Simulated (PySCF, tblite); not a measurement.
# C4H6GeOS: geometry, infrared bands and NMR shifts

Aim: predict the infrared bands and NMR shifts of C4H6GeOS (`Oc1ccs[c]1[GeH3]`).

Programs: tblite 0.8.0 and PySCF 2.14.0, with density-fitted response routines of our own. Each step states its level of theory. These are calculated values for one molecule in the gas phase, unless marked as measured. Atoms are numbered from 0 throughout.

### Step 1. Starting geometry

13 atoms, charge 0, multiplicity 1; geometry from: force field or distance geometry start.

Bonds of the start (Å): O0–C1 1.39, C1–C2 1.39, C2–C3 1.38, C3–S4 1.69, S4–C5 1.68, C5–Ge6 1.92, C5–C1 1.39, O0–H7 1.02, C2–H8 1.09, C3–H9 1.09, Ge6–H10 1.55, Ge6–H11 1.56, Ge6–H12 1.53.

### Step 2. Optimising the geometry with GFN2-xTB

The job: settings as JSON, then the geometry in Å.

```
{"job": {"kind": "relax", "xc": "GFN2-xTB", "basis": "xTB"}, "charge": 0, "multiplicity": 1}
O      0.304600     1.915800     0.147200
C     -0.361700     0.702400    -0.005700
C     -1.725900     0.579900    -0.218200
C     -2.162700    -0.725000    -0.360300
S     -0.825700    -1.744700    -0.180200
C      0.294400    -0.522400     0.064800
Ge     2.188800    -0.787900     0.269200
H     -0.207000     2.797500     0.099500
H     -2.396300     1.429600    -0.294800
H     -3.183300    -1.051600    -0.531800
H      2.771400     0.328400     1.166600
H      2.438600    -2.172600     0.936100
H      2.860500    -0.749000    -1.110200
```

The run is started by

```sh
> OMP_NUM_THREADS=1 python probes_run.py task.json out
```

This one command runs all jobs of the session in turn.

The log of the run:

```text
step      E/eV     max force
  0    -566.45087    2.351
  1    -566.64848    1.183
  2    -566.71745    0.849
  3    -566.75983    0.693
  4    -566.79231    0.550
  5    -566.81016    0.349
  6    -566.81559    0.194
  7    -566.81721    0.162
  8    -566.81842    0.111
  9    -566.81948    0.103
 10    -566.82033    0.067
 11    -566.82095    0.080
 12    -566.82156    0.075
 13    -566.82217    0.068
 14    -566.82261    0.054
 15    -566.82285    0.033
 16    -566.82301    0.036
 17    -566.82320    0.049
 18    -566.82347    0.057
 19    -566.82383    0.071
 20    -566.82426    0.069
 21    -566.82470    0.052
 22    -566.82513    0.056
 23    -566.82556    0.055
 24    -566.82601    0.053
 25    -566.82647    0.052
 26    -566.82687    0.050
 27    -566.82718    0.044
 28    -566.82745    0.046
 29    -566.82769    0.044
 30    -566.82790    0.031
 31    -566.82804    0.024
 32    -566.82813    0.024
 33    -566.82819    0.021
 34    -566.82823    0.021
 35    -566.82828    0.021
 36    -566.82836    0.028
 37    -566.82848    0.046
 38    -566.82871    0.064
 39    -566.82903    0.062
 40    -566.82936    0.063
 41    -566.82963    0.051
 42    -566.82984    0.042
 43    -566.83005    0.050
 44    -566.83030    0.044
 45    -566.83067    0.069
 46    -566.83127    0.084
 47    -566.83224    0.114
 48    -566.83346    0.121
 49    -566.83459    0.078
 50    -566.83520    0.059
 51    -566.83483    0.109
 52    -566.83565    0.044
 53    -566.83581    0.040
 54    -566.83628    0.045
 55    -566.83667    0.068
 56    -566.83734    0.084
 57    -566.83830    0.078
 58    -566.83930    0.051
 59    -566.83976    0.050
 60    -566.83997    0.052
 61    -566.84034    0.059
 62    -566.84088    0.049
 63    -566.84156    0.051
 64    -566.84191    0.038
 65    -566.84206    0.029
 66    -566.84215    0.035
 67    -566.84230    0.045
 68    -566.84250    0.049
 69    -566.84270    0.034
 70    -566.84279    0.014
 71    -566.84281    0.009
```

Relaxation path: (not every step is listed)

```
step  energy from step 0 (eV)  largest force (eV/Å)
   0                   0.0000                2.3512
   1                  -0.1976                1.1826
   2                  -0.2666                0.8487
   3                  -0.3090                0.6932
   4                  -0.3414                0.5502
   5                  -0.3593                0.3485
   6                  -0.3647                0.1935
   7                  -0.3663                0.1620
   8                  -0.3675                0.1106
  13                  -0.3713                0.0677
  18                  -0.3726                0.0567
  23                  -0.3747                0.0552
  28                  -0.3766                0.0457
  33                  -0.3773                0.0207
  38                  -0.3778                0.0636
  43                  -0.3792                0.0497
  48                  -0.3826                0.1207
  53                  -0.3849                0.0401
  58                  -0.3884                0.0513
  63                  -0.3907                0.0511
  66                  -0.3913                0.0345
  67                  -0.3914                0.0446
  68                  -0.3916                0.0486
  69                  -0.3918                0.0345
  70                  -0.3919                0.0136
  71                  -0.3919                0.0087
```

Distances of close pairs at the start and the end, largest changes first:

```
   bond  before (Å)  after (Å)  change (Å)
Ge6–H11       1.557      1.490      -0.067
  O0–H7       1.020      0.963      -0.058
Ge6–H10       1.546      1.490      -0.056
  S4–C5       1.676      1.725      +0.049
Ge6–H12       1.535      1.490      -0.045
  O0–C1       1.393      1.362      -0.031
  C1–C2       1.386      1.413      +0.027
  C1–C5       1.391      1.366      -0.026
```

The next job starts from the end point, and lists it.

### Step 3. Harmonic vibrations with GFN2-xTB

The job: settings as JSON, then the geometry in Å.

```
{"job": {"kind": "ir", "xc": "GFN2-xTB", "basis": "xTB"}, "charge": 0, "multiplicity": 1}
O      0.459921     1.767648    -0.059286
C     -0.330753     0.658804    -0.084942
C     -1.731995     0.610174    -0.260318
C     -2.192402    -0.668845    -0.231615
S     -0.935076    -1.810452     0.008384
C      0.255818    -0.564290     0.073470
Ge     2.157520    -0.727648     0.317781
H     -0.074387     2.558471    -0.185434
H     -2.357225     1.475835    -0.398604
H     -3.202415    -1.011834    -0.336079
H      2.564513     0.017927     1.541733
H      2.524387    -2.165559     0.456112
H      2.857708    -0.139745    -0.858929
```

The log of the run:

```text
mode    cm-1     km/mol
  1      93.4      0.71
  2      94.9      2.58
  3     122.2      4.39
  4     254.8      5.00
  5     261.0      6.60
  6     314.6    119.68
  7     408.1      0.17
  8     412.0     27.97
  9     521.4     46.93
 10     537.0     87.23
 11     567.3     19.47
 12     593.7     37.33
 13     664.4      3.69
 14     741.1     23.40
 15     764.6    424.35
 16     812.0      1.50
 17     836.2    102.31
 18     836.9     24.40
 19     851.2     63.19
 20     981.7     61.32
 21    1006.9     36.43
 22    1083.9     14.28
 23    1143.3     36.02
 24    1209.4    113.71
 25    1416.4    153.60
 26    1445.2     21.30
 27    1569.1     86.27
 28    2028.6    128.93
 29    2101.9    395.61
 30    2111.1    366.03
 31    3110.6     27.62
 32    3163.7      4.96
 33    3548.5     28.41
```

Which atoms move in the most intense modes:

```
cm⁻¹  km/mol                         atoms
 315   119.7                       H7 94 %
 765   424.4  H11 36 %, H12 30 %, H10 30 %
 836   102.3  H11 53 %, H10 24 %, H12 20 %
1209   113.7     H8 32 %, H9 21 %, C3 14 %
1416   153.6     C1 53 %, C2 18 %, C3 13 %
2029   128.9  H12 34 %, H11 34 %, H10 32 %
2102   395.6            H12 52 %, H10 46 %
2111   366.0  H11 65 %, H10 21 %, H12 13 %
```

### Step 4. NMR shieldings: PBE0/pcSseg-1

The job, as its differences from that of step 3:

```diff
@@ -1,2 +1,2 @@
-{"job": {"kind": "ir", "xc": "GFN2-xTB", "basis": "xTB"}, "charge": 0, "multiplicity": 1}
+{"job": {"kind": "nmr", "xc": "PBE0", "basis": "pcSseg-1"}, "charge": 0, "multiplicity": 1}
 O      0.459921     1.767648    -0.059286
```

Level: GIAO PBE0/pcSseg-1 NMR shielding, non-relativistic, gas phase.

The log of the run:

```text
coarse grid: 54464 points
cycle   1  E = -2705.4007442770  dE =  6.386e-01  |g| = 1.003e+00  |ddm| = 3.820e+00
cycle   2  E = -2705.3444687383  dE =  5.628e-02  |g| = 1.101e+00  |ddm| = 1.377e+00
cycle   3  E = -2705.4928730118  dE = -1.484e-01  |g| = 1.609e-01  |ddm| = 9.365e-01
cycle   4  E = -2705.4973914044  dE = -4.518e-03  |g| = 6.753e-02  |ddm| = 2.076e-01
cycle   5  E = -2705.4982107923  dE = -8.194e-04  |g| = 1.449e-02  |ddm| = 7.113e-02
cycle   6  E = -2705.4982576137  dE = -4.682e-05  |g| = 5.429e-03  |ddm| = 1.593e-02
cycle   7  E = -2705.4982638867  dE = -6.273e-06  |g| = 1.207e-03  |ddm| = 5.716e-03
final grid: 113056 points
cycle   8  E = -2705.4983208370  dE =  7.647e-07  |g| = 2.147e-03  |ddm| = 3.725e-03
cycle   9  E = -2705.4983174862  dE =  3.351e-06  |g| = 4.169e-03  |ddm| = 5.706e-03
cycle  10  E = -2705.4983219900  dE = -4.504e-06  |g| = 2.542e-04  |ddm| = 3.874e-03
cycle  11  E = -2705.4983220064  dE = -1.643e-08  |g| = 4.266e-05  |ddm| = 3.097e-04
cycle  12  E = -2705.4983220068  dE = -4.061e-10  |g| = 8.606e-06  |ddm| = 4.096e-05
converged SCF energy = -2705.4983220068

GIAO shielding tensors (ppm)
atom      isotropic    diamagn.    paramagn.     s11        s22        s33       span
  0 O      224.298     389.552    -165.254    162.738    251.877    258.279     95.541
  1 C       20.842     249.960    -229.118    -60.779     34.528     88.778    149.556
  2 C       67.705     255.444    -187.739     -3.517     60.815    145.817    149.334
  3 C       46.947     261.870    -214.923    -42.543     34.815    148.571    191.114
  4 S      287.078    1056.890    -769.812    124.583    346.399    390.252    265.669
  5 C       75.918     264.492    -188.574      8.849     70.873    148.032    139.183
  6 Ge    1590.057    2753.211   -1163.155   1535.603   1566.739   1667.828    132.224
  7 H       27.280      31.726      -4.446     18.100     25.290     38.451     20.351
  8 H       25.084      31.312      -6.228     21.846     25.788     27.618      5.772
  9 H       24.456      30.713      -6.257     21.775     23.699     27.895      6.120
 10 H       27.480      28.111      -0.631     20.402     22.721     39.317     18.914
 11 H       27.875      28.151      -0.277     20.293     23.751     39.580     19.287
 12 H       27.479      28.110      -0.631     20.395     22.741     39.301     18.906
```

Wall time 45 s (1 thread of Arm Neoverse N1, shared host); peak memory 0.76 GiB.

The references, computed at this level on geometries of the same kind, shield at (ppm): ¹H TMS 31.72, ¹³C TMS 186.9, ¹⁷O H2O 336.1, ³³S CS2 504, ⁷³Ge GeMe4 1331. Their shielding less the atom's gives the shift. The references are single molecules in the gas phase, so shifts against H2O, NH3, PH3, H3PO4 or CFCl3 are not on the usual liquid scales and can be off by tens of ppm. Atoms listed in one row are averaged.

```
        atoms                                          environment  σ (ppm)  δ (ppm)
           C1                       aromatic carbon bearing oxygen     20.8    166.1
           C3                  aromatic CH next to the ring sulfur     46.9    140.0
           C2                                          aromatic CH     67.7    119.2
           C5  substituted aromatic carbon next to the ring sulfur     75.9    111.0
           H9   hydrogen on an aromatic CH next to the ring sulfur    24.46     7.26
           H8                           hydrogen on an aromatic CH    25.08     6.63
           H7                     hydrogen on a phenol-type oxygen    27.28     4.44
H10, H11, H12                  hydrogen on a germanium bonded to C    27.61     4.11
           O0                                   phenol-type oxygen    224.3    111.8
           S4                                 aromatic ring sulfur      287      217
          Ge6                           germanium bonded to C, 3 H     1590     -259
```

The run also stored atomic charges by several schemes (e):

```
atoms  Mulliken    IAO  Hirshfeld  ESP fit
   O0     -0.39  -0.48      -0.18    -0.55
   C1      0.24   0.19       0.04     0.36
   C2     -0.04  -0.23      -0.09    -0.38
   C3     -0.27  -0.31      -0.08    -0.25
   S4      0.30   0.36       0.10     0.05
   C5     -0.70  -0.47      -0.16    -0.22
  Ge6      0.46   0.51       0.29     0.24
```

Mayer bond orders: O0–C1 1.08, C1–C2 1.25, C2–C3 1.55, C3–S4 1.21, S4–C5 1.13, C5–Ge6 0.79, C5–C1 1.49.

Ring of atoms C1, C2, C3, S4, C5: NICS(0) -13.0, NICS(1) -10.9, NICS(1)zz -24.8 ppm (means of both faces).

### Step 5. Results

| quantity | value |
| --- | --- |
| strongest single infrared mode (GFN2-xTB) | 765 cm⁻¹, 424 km/mol |
| zero-point energy (GFN2-xTB) | 50.9 kcal/mol |
| ¹³C shifts against TMS (PBE0/pcSseg-1) | 166.1, 140.0, 119.2, 111.0 ppm |
| ¹H shifts against TMS (PBE0/pcSseg-1, means over atoms taken as alike) | 7.26, 6.63, 4.44, 4.11 ppm |
| ¹⁷O shifts against H2O (PBE0/pcSseg-1) | 111.8 ppm |
| ³³S shifts against CS2 (PBE0/pcSseg-1) | 217 ppm |
| ⁷³Ge shifts against GeMe4 (PBE0/pcSseg-1) | -259 ppm |

In words: Over 71 steps the energy fell by 0.392 eV; of the close pairs, Ge6–H11 changed most, 1.557 to 1.490 Å. No mode is imaginary among the 33: a minimum at this level. The strongest single mode, at 765 cm⁻¹, has its largest shares on H11, H12 and H10 (the list is cut at 3 atoms). Unscaled tight-binding wavenumbers are off by several per cent, some by more. Its intensities can rank the bands wrongly. At PBE0/pcSseg-1: The widest tensor belongs to S4: span 266 ppm, with a paramagnetic part of -770 ppm. NICS(1)zz of -25 ppm above the planar ring from C1 marks a diatropic (aromatic) ring current. Spin-orbit coupling is left out, which matters for shieldings and couplings at and beside the heavy atoms.
